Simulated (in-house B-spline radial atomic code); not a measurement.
# Gd³⁸⁺: excited configurations in jj coupling

Aim: the energies of several excited configurations of Gd³⁸⁺ above a reference configuration, each from its own self-consistent run.

Program: in-house B-spline radial atomic code version 1. Level of theory: Dirac-Hartree-Fock, average of configuration, Fermi nucleus, basis-set limit. These are calculated values, not measurements, unless marked.

### Step 1. The atom as given

- element: gadolinium (Z = 64)
- charge: +38
- electrons: 26
- configuration: 1s2 2s2 2p6 3s2 3p6 3d-4 3d+4
- Hamiltonian: Dirac-Coulomb
- nucleus: Fermi, rms radius 5.157 fm

In configurations, a minus sign after the shell means j = l − 1/2 and a plus sign j = l + 1/2; the count of electrons follows.

Settings of the run:

```ini
Z = 64
electrons = 26.0
configuration = 1s2 2s2 2p6 3s2 3p6 3d-4 3d+4
hamiltonian = dirac
method = hf
spin_polarised = False
nucleus = fermi
rms_radius = 5.1569
mass_number = 158
atomic_mass = 157.9241112
speed_of_light = 137.035999084
```

The reference is known from an earlier run: -10314.396399 hartree in all. Up to eight levels, counted from the top:

```
orbital  occupation  energy (eV)  <r> (bohr)
  2s1/2           2     -10191.8     0.09232
  2p1/2           2     -9759.08     0.07726
  2p3/2           4     -9050.42     0.08392
  3s1/2           2     -3508.03      0.2362
  3p1/2           2     -3328.00      0.2254
  3p3/2           4     -3162.11      0.2369
  3d3/2           4     -2872.37      0.2080
  3d5/2           4     -2835.81      0.2116
```

### Step 2. Configuration 1s2 2s2 2p6 3s2 3p6 3d-3 3d+4 4p+1

Settings: those of step 1 with these lines changed.

```diff
@@ -2,3 +2,3 @@
 electrons = 26.0
-configuration = 1s2 2s2 2p6 3s2 3p6 3d-4 3d+4
+configuration = 1s2 2s2 2p6 3s2 3p6 3d-3 3d+4 4p+1
 hamiltonian = dirac
```

From the run's result record (rounded, not every field):

```text
{
  "status": "converged",
  "iterations": 8,
  "energy [hartree]": {"total": -10267.5225614, "kinetic": 11265.7083562, "nuclear": -23352.6615735, "coulomb": 1994.67254624, "exact_exchange": -175.241890332},
  "breit [hartree]": {"gaunt": 10.92895, "retardation": -1.116836, "frequency_dependence": -0.1567925},
  "qed [hartree]": {"self_energy": 8.082901, "uehling": -1.30578, "wichmann_kroll": 0.04123562},
  "recoil [hartree]": 0.02422277,
  "total_with_corrections [hartree]": -10251.0246609,
  "orbitals [hartree, bohr; first row names the columns]": [
    ["name", "occ", "eps", "<r>"],
    ["1s1/2", 2.0, -1925.0291, 0.021901],
    ["2s1/2", 2.0, -376.87812, 0.092274],
    ["2p1/2", 2.0, -360.87631, 0.077189],
    ["2p3/2", 4.0, -335.00824, 0.083869],
    ["3s1/2", 2.0, -130.33526, 0.23519],
    ["3p1/2", 2.0, -123.57368, 0.22435],
    ["3p3/2", 4.0, -117.68368, 0.23558],
    ["3d3/2", 3.0, -107.22929, 0.20643],
    ["3d5/2", 4.0, -105.92276, 0.20997],
    ["4p3/2", 1.0, -58.56027, 0.47981]
  ],
  "sum_r [bohr^k]": {"-1": 364.8974, "1": 4.518608, "2": 1.18372},
  "energy_minus_base [hartree]": 46.8738378,
  "energy_minus_base_with_corrections [hartree]": 46.8303139
}
```

Run time: 0.3 s. Hardware: 1 thread, shared host.

energy_minus_base is the energy less that of the reference run.

### Step 3. Run with 1s2 2s2 2p6 3s2 3p6 3d-3 3d+4 4f+1

Settings: those of step 2 with these lines changed.

```diff
@@ -2,3 +2,3 @@
 electrons = 26.0
-configuration = 1s2 2s2 2p6 3s2 3p6 3d-3 3d+4 4p+1
+configuration = 1s2 2s2 2p6 3s2 3p6 3d-3 3d+4 4f+1
 hamiltonian = dirac
```

Main fields:

```text
{
  "status": "converged",
  "iterations": 8,
  "energy [hartree]": {"total": -10258.4928601, "kinetic": 11255.3853948, "nuclear": -23335.8792036, "coulomb": 1997.20464139, "exact_exchange": -175.203692681},
  "breit [hartree]": {"gaunt": 10.88286, "retardation": -1.108905, "frequency_dependence": -0.1545176},
  "qed [hartree]": {"self_energy": 8.079457, "uehling": -1.305876, "wichmann_kroll": 0.04123781},
  "recoil [hartree]": 0.02420409,
  "total_with_corrections [hartree]": -10242.0344022,
  "orbitals [hartree, bohr; first row names the columns]": [
    ["name", "occ", "eps", "<r>"],
    ["1s1/2", 2.0, -1925.2404, 0.0219],
    ["2s1/2", 2.0, -376.84923, 0.092248],
    ["2p1/2", 2.0, -360.90253, 0.077162],
    ["2p3/2", 4.0, -334.98668, 0.083847],
    ["3s1/2", 2.0, -130.12548, 0.23521],
    ["3p1/2", 2.0, -123.3691, 0.22432],
    ["3p3/2", 4.0, -117.46989, 0.23567],
    ["3d3/2", 3.0, -107.03077, 0.20636],
    ["3d5/2", 4.0, -105.76713, 0.21004],
    ["4f7/2", 1.0, -49.531268, 0.42899]
  ],
  "sum_r [bohr^k]": {"-1": 364.6352, "1": 4.46797, "2": 1.13038},
  "energy_minus_base [hartree]": 55.9035392,
  "energy_minus_base_with_corrections [hartree]": 55.8205726
}
```

It took 0.35 s on 1 thread, shared host.

### Step 4. Configuration 1s2 2s2 2p6 3s2 3p-2 3p+3 3d-3 3d+5 7g-1

Settings: those of step 3 with these lines changed.

```diff
@@ -2,3 +2,3 @@
 electrons = 26.0
-configuration = 1s2 2s2 2p6 3s2 3p6 3d-3 3d+4 4f+1
+configuration = 1s2 2s2 2p6 3s2 3p-2 3p+3 3d-3 3d+5 7g-1
 hamiltonian = dirac
```

Main fields:

```text
{
  "status": "converged",
  "iterations": 8,
  "energy [hartree]": {"total": -10212.4707696, "kinetic": 11206.2105326, "nuclear": -23204.557257, "coulomb": 1959.17071432, "exact_exchange": -173.294759441},
  "breit [hartree]": {"gaunt": 10.79847, "retardation": -1.09372, "frequency_dependence": -0.1481327},
  "qed [hartree]": {"self_energy": 8.06943, "uehling": -1.305962, "wichmann_kroll": 0.04123815},
  "recoil [hartree]": 0.02407,
  "total_with_corrections [hartree]": -10196.0853782,
  "orbitals [hartree, bohr; first row names the columns]": [
    ["name", "occ", "eps", "<r>"],
    ["1s1/2", 2.0, -1927.1279, 0.021898],
    ["2s1/2", 2.0, -378.26385, 0.09224],
    ["2p1/2", 2.0, -362.35534, 0.077134],
    ["2p3/2", 4.0, -336.41702, 0.083947],
    ["3s1/2", 2.0, -131.36062, 0.23518],
    ["3p1/2", 2.0, -124.78245, 0.22428],
    ["3p3/2", 3.0, -119.05967, 0.23533],
    ["3d3/2", 3.0, -108.42584, 0.20642],
    ["3d5/2", 5.0, -107.01514, 0.20988],
    ["7g7/2", 1.0, -15.6141, 1.6138]
  ],
  "sum_r [bohr^k]": {"-1": 362.5833, "1": 5.625638, "2": 3.858016},
  "energy_minus_base [hartree]": 101.92563,
  "energy_minus_base_with_corrections [hartree]": 101.769597
}
```

Run time: 0.48 s. Hardware: 1 thread, shared host.

### Step 5. 1s2 2s2 2p6 3s2 3p6 3d-2 3d+5 5f-1

Settings: those of step 4 with these lines changed.

```diff
@@ -2,3 +2,3 @@
 electrons = 26.0
-configuration = 1s2 2s2 2p6 3s2 3p-2 3p+3 3d-3 3d+5 7g-1
+configuration = 1s2 2s2 2p6 3s2 3p6 3d-2 3d+5 5f-1
 hamiltonian = dirac
```

Main fields:

```text
{
  "status": "converged",
  "iterations": 8,
  "energy [hartree]": {"total": -10239.2932496, "kinetic": 11233.8605647, "nuclear": -23271.4330178, "coulomb": 1973.60866394, "exact_exchange": -175.329460443},
  "breit [hartree]": {"gaunt": 10.85491, "retardation": -1.107489, "frequency_dependence": -0.155258},
  "qed [hartree]": {"self_energy": 8.08319, "uehling": -1.305952, "wichmann_kroll": 0.0412402},
  "recoil [hartree]": 0.02421624,
  "total_with_corrections [hartree]": -10222.8583896,
  "orbitals [hartree, bohr; first row names the columns]": [
    ["name", "occ", "eps", "<r>"],
    ["1s1/2", 2.0, -1926.2536, 0.0219],
    ["2s1/2", 2.0, -377.85087, 0.092244],
    ["2p1/2", 2.0, -361.73632, 0.077115],
    ["2p3/2", 4.0, -336.08835, 0.083867],
    ["3s1/2", 2.0, -131.03453, 0.23501],
    ["3p1/2", 2.0, -124.04588, 0.22429],
    ["3p3/2", 4.0, -118.4791, 0.23529],
    ["3d3/2", 2.0, -107.95409, 0.20619],
    ["3d5/2", 5.0, -106.68206, 0.20966],
    ["5f5/2", 1.0, -31.583385, 0.768]
  ],
  "sum_r [bohr^k]": {"-1": 363.6282, "1": 4.806399, "2": 1.59548},
  "energy_minus_base [hartree]": 75.1031496,
  "energy_minus_base_with_corrections [hartree]": 74.9965852
}
```

Run time: 0.58 s. Hardware: 1 thread, shared host.

### Step 6. Configuration 1s2 2s2 2p6 3s2 3p-1 3p+4 3d-4 3d+4 7d+1

Settings: those of step 5 with these lines changed.

```diff
@@ -2,3 +2,3 @@
 electrons = 26.0
-configuration = 1s2 2s2 2p6 3s2 3p6 3d-2 3d+5 5f-1
+configuration = 1s2 2s2 2p6 3s2 3p-1 3p+4 3d-4 3d+4 7d+1
 hamiltonian = dirac
```

Main fields:

```text
{
  "status": "converged",
  "iterations": 8,
  "energy [hartree]": {"total": -10208.7963115, "kinetic": 11191.7019922, "nuclear": -23184.3725887, "coulomb": 1957.65205467, "exact_exchange": -173.777769633},
  "breit [hartree]": {"gaunt": 10.76966, "retardation": -1.094773, "frequency_dependence": -0.1552967},
  "qed [hartree]": {"self_energy": 8.073356, "uehling": -1.304948, "wichmann_kroll": 0.04120263},
  "recoil [hartree]": 0.02411837,
  "total_with_corrections [hartree]": -10192.4429946,
  "orbitals [hartree, bohr; first row names the columns]": [
    ["name", "occ", "eps", "<r>"],
    ["1s1/2", 2.0, -1927.3444, 0.021897],
    ["2s1/2", 2.0, -378.34915, 0.092233],
    ["2p1/2", 2.0, -362.38808, 0.077279],
    ["2p3/2", 4.0, -336.50994, 0.083826],
    ["3s1/2", 2.0, -131.43971, 0.2352],
    ["3p1/2", 1.0, -125.32574, 0.22395],
    ["3p3/2", 4.0, -118.95157, 0.23551],
    ["3d3/2", 4.0, -108.31308, 0.20631],
    ["3d5/2", 4.0, -107.21417, 0.20993],
    ["7d5/2", 1.0, -16.59857, 1.6869]
  ],
  "sum_r [bohr^k]": {"-1": 362.2679, "1": 5.706315, "2": 4.111957},
  "energy_minus_base [hartree]": 105.600088,
  "energy_minus_base_with_corrections [hartree]": 105.41198
}
```

It took 0.62 s on 1 thread, shared host.

Radial density 4πr²n(r) and radial functions P(r) = rR(r):

```
r (bohr)      4πr²n    3p3/2   3d5/2    7d5/2
 0.00206      13.04   0.0145  0.0001   0.0000
 0.00313      23.83   0.0315  0.0004   0.0001
 0.00476      40.61   0.0676  0.0012   0.0004
 0.00724      62.17   0.1409  0.0039   0.0012
  0.0110      81.29   0.2812  0.0126   0.0037
  0.0167      86.22   0.5250  0.0387   0.0114
  0.0254      76.79   0.8858  0.1125   0.0330
  0.0387      80.64   1.2587  0.3014   0.0873
  0.0588      105.9   1.2900  0.7072   0.1978
  0.0894      96.13   0.4710  1.3853   0.3533
   0.136      71.91  -1.1660  2.0917   0.3979
   0.207      76.94  -2.2703  2.1705   0.0375
   0.314      32.14  -1.6312  1.3160  -0.4903
   0.478      2.141  -0.4324  0.3541   0.0478
   0.727     0.2227  -0.0291  0.0278   0.4602
    1.10     0.5362  -0.0003  0.0002  -0.7322
    1.68     0.7793   0.0000  0.0001   0.8828
    2.55     0.1631   0.0000  0.0001   0.4038
    3.88  3.549e-05   0.0000  0.0000   0.0060
    5.90  3.853e-13   0.0000  0.0000   0.0000
```

Clear maxima of the radial density (full grid of the record): 0.017, 0.072, 0.21, 1.1, 2.1 bohr.

X-ray form factor of the spherical density:

```
sinθ/λ (1/Å)  f (electrons)
           0         26.000
         0.1         25.718
         0.2         25.077
         0.3         24.444
         0.4         23.948
         0.6         22.808
         0.8         21.167
           1         19.399
         1.4         15.603
         1.8         12.212
         2.5          8.111
           4          4.904
           6          2.983
```

### Step 7. 1s2 2s2 2p6 3s2 3p6 3d-2 3d+6

Settings: those of step 6 with these lines changed.

```diff
@@ -2,3 +2,3 @@
 electrons = 26.0
-configuration = 1s2 2s2 2p6 3s2 3p-1 3p+4 3d-4 3d+4 7d+1
+configuration = 1s2 2s2 2p6 3s2 3p6 3d-2 3d+6
 hamiltonian = dirac
```

Main fields:

```text
{
  "status": "converged",
  "iterations": 8,
  "energy [hartree]": {"total": -10311.9205079, "kinetic": 11305.379942, "nuclear": -23480.693115, "coulomb": 2045.56524053, "exact_exchange": -182.172575453},
  "breit [hartree]": {"gaunt": 10.92511, "retardation": -1.118383, "frequency_dependence": -0.1553342},
  "qed [hartree]": {"self_energy": 8.080661, "uehling": -1.305347, "wichmann_kroll": 0.04122107},
  "recoil [hartree]": 0.02418793,
  "total_with_corrections [hartree]": -10295.4283894,
  "orbitals [hartree, bohr; first row names the columns]": [
    ["name", "occ", "eps", "<r>"],
    ["1s1/2", 2.0, -1922.9336, 0.0219],
    ["2s1/2", 2.0, -374.68923, 0.092313],
    ["2p1/2", 2.0, -358.45956, 0.077162],
    ["2p3/2", 4.0, -332.94483, 0.083961],
    ["3s1/2", 2.0, -128.96399, 0.23619],
    ["3p1/2", 2.0, -121.8182, 0.22565],
    ["3p3/2", 4.0, -116.49786, 0.23669],
    ["3d3/2", 2.0, -105.5174, 0.20794],
    ["3d5/2", 6.0, -104.33218, 0.21145]
  ],
  "sum_r [bohr^k]": {"-1": 366.8979, "1": 4.273638, "2": 0.9876291},
  "energy_minus_base [hartree]": 2.47589138,
  "energy_minus_base_with_corrections [hartree]": 2.42658542
}
```


### Step 8. Energies above the reference

| net move | configuration | energy above the reference (eV) | with Breit, QED, recoil (eV) | largest <r> (bohr) |
| --- | --- | --- | --- | --- |
| 2×3d3/2 → 2×3d5/2 | 1s2 2s2 2p6 3s2 3p6 3d-2 3d+6 | 67.372 | 66.031 | 0.237 |
| 3d3/2 → 4p3/2 | 1s2 2s2 2p6 3s2 3p6 3d-3 3d+4 4p+1 | 1275.50 | 1274.32 | 0.480 |
| 3d3/2 → 4f7/2 | 1s2 2s2 2p6 3s2 3p6 3d-3 3d+4 4f+1 | 1521.21 | 1518.96 | 0.429 |
| 2×3d3/2 → 3d5/2, 5f5/2 | 1s2 2s2 2p6 3s2 3p6 3d-2 3d+5 5f-1 | 2043.66 | 2040.76 | 0.768 |
| 3d3/2, 3p3/2 → 3d5/2, 7g7/2 | 1s2 2s2 2p6 3s2 3p-2 3p+3 3d-3 3d+5 7g-1 | 2773.54 | 2769.29 | 1.61 |
| 3p1/2 → 7d5/2 | 1s2 2s2 2p6 3s2 3p-1 3p+4 3d-4 3d+4 7d+1 | 2873.52 | 2868.41 | 1.69 |

At the bottom stands 2×3d3/2 → 2×3d5/2 (67.372 eV), at the top 3p1/2 → 7d5/2 (2873.52 eV). Two partly filled shells share a symmetry and can mix in the average, which may lower the energy, for: 3p1/2 → 7d5/2. These are averages over configurations, without correlation, not spectroscopic levels.
